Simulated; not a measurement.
# GaIr4Ru: from a guess to a relaxed structure

Aim: relax a trial structure of GaIr4Ru and see where it ends.

Program: an electronic-structure code. Level of theory: DFT PBE, scalar-relativistic, plane waves, PAW. These are calculated values, not measurements.

## (1) The starting structure

It takes space group F-43m (No. 216, cubic). The conventional cell has a = 6.997 Å, b = 6.997 Å, c = 6.997 Å, α = 90.00°, β = 90.00°, γ = 90.00°. Ga (site symmetry -43m) has 12 Ir at 2.87 Å and 4 Ru at 3.03 Å as nearest neighbours. Ru (site symmetry -43m) is surrounded by 12 Ir at 2.95 Å and 4 Ga at 3.03 Å. Around Ir (site symmetry 3m) lie 3 Ir at 2.10 Å.

Structure file:

```cif
data_structure
_symmetry_space_group_name_H-M 'P 1'
_symmetry_Int_Tables_number 1
_cell_length_a 4.9477
_cell_length_b 4.9477
_cell_length_c 4.9477
_cell_angle_alpha 60.000
_cell_angle_beta 60.000
_cell_angle_gamma 60.000
_cell_volume 85.64
loop_
_atom_site_label
_atom_site_type_symbol
_atom_site_fract_x
_atom_site_fract_y
_atom_site_fract_z
_atom_site_occupancy
Ga1 Ga 0.00000 0.00000 0.00000 1
Ru1 Ru 0.25000 0.25000 0.25000 1
Ir1 Ir 0.64405 0.64405 0.64405 1
Ir2 Ir 0.64405 0.64405 0.06784 1
Ir3 Ir 0.64405 0.06784 0.64405 1
Ir4 Ir 0.06784 0.64405 0.64405 1
```

The cell is invented: random cell by space group and Wyckoff sites (F-43m, No. 216). The dimensions are guesses.

## (2) A first look at the guess

The input, input.yaml:

```yaml
crystal:
  lattice:
    - [0.0, 3.49855814, 3.49855814]
    - [3.49855814, 0.0, 3.49855814]
    - [3.49855814, 3.49855814, 0.0]
  atoms:
    - { symbol: Ga, position: [0.0, 0.0, 0.0] }
    - { symbol: Ru, position: [0.25, 0.25, 0.25] }
    - { symbol: Ir, position: [0.64405436, 0.64405436, 0.64405436] }
    - { symbol: Ir, position: [0.64405436, 0.64405436, 0.06783691] }
    - { symbol: Ir, position: [0.64405436, 0.06783691, 0.64405436] }
    - { symbol: Ir, position: [0.06783691, 0.64405436, 0.64405436] }
basis:
  ecutwfc: 420
kpoints:
  mp_grid: { grid: [4, 4, 4] }
hamiltonian:
  xc: pbe
scf:
  occupations: { method: gaussian, width: 0.1 }
  lower_state_search: "off"
output:
  forces: true
  stress: true
  eigenvalues: true
```

Launch:

```bash
> dft run input.yaml --threads 1 --pin off --max-ram 2560MiB --backend cpu --events-out ev --progress --plain --runs-dir out
```

The program printed, shortened:

```text
Warning: RAYON_NUM_THREADS=1 ignored (pool sized by the plan → 1); use --threads N
[...]
Pseudopotentials: kind: paw
Pseudopotential: Ga, paw, valence charge 13, recommended cutoff 420 eV (normal), Ga.paw
Pseudopotential: Ru, paw, valence charge 16, recommended cutoff 420 eV (normal), Ru.paw
Pseudopotential: Ir, paw, valence charge 17, recommended cutoff 420 eV (normal), Ir.paw
Functional definition: PBE
[...]
Crystal: 6 atoms, lattice volume = 85.644 Å³
Basis set: ecut = 420 eV, 1687 PW (Γ), exchange–correlation on 72×72×72 points (8 copies of the dense FFT grid, shifted against one another)
Bands: 59, of which v1, the nominal top of the filled ones, is band 49 counted from 1 (48 counted from 0)
[...]
SCF converged after 7 iterations
Free energy (F): -57385.796472 eV
[...]
E sigma→0 (E₀):  -57385.785229 eV
Entropy (-TS):   -0.022486 eV (-3.748 meV/atom)
Fermi energy:    23.449526 eV
[...]
--- Forces (eV/Å), atoms counted from 1 ---
  atom   1  Ga    -0.00000000     0.00000000     0.00000000
  atom   2  Ru     0.00000000    -0.00000000     0.00000000
  atom   3  Ir   -18.65676376   -18.65676376   -18.65676376
  atom   4  Ir    18.65676376    18.65676376   -18.65676376
  atom   5  Ir    18.65676376   -18.65676376    18.65676376
  atom   6  Ir   -18.65676376    18.65676376    18.65676376
[...]
--- Stress (GPa, compression-positive) ---
      103.303458       0.000000       0.000000
        0.000000     103.303458      -0.000000
        0.000000      -0.000000     103.303458
  P = ⅓ Tr σ = 103.3035 GPa (1033.035 kbar)
--- Band table (eV; the first three rows and the last of 8) ---
[...]
```

It took 1.8 s on 1 thread of Intel Xeon 6975P-C (Granite Rapids), shared host; peak memory 0.38 GiB.

From the probe: pressure 103.3 GPa, largest force 32.31 eV/Å, gap on this mesh none (metal). A cheap, loose relaxation comes first.

[end of part 1 of 4]
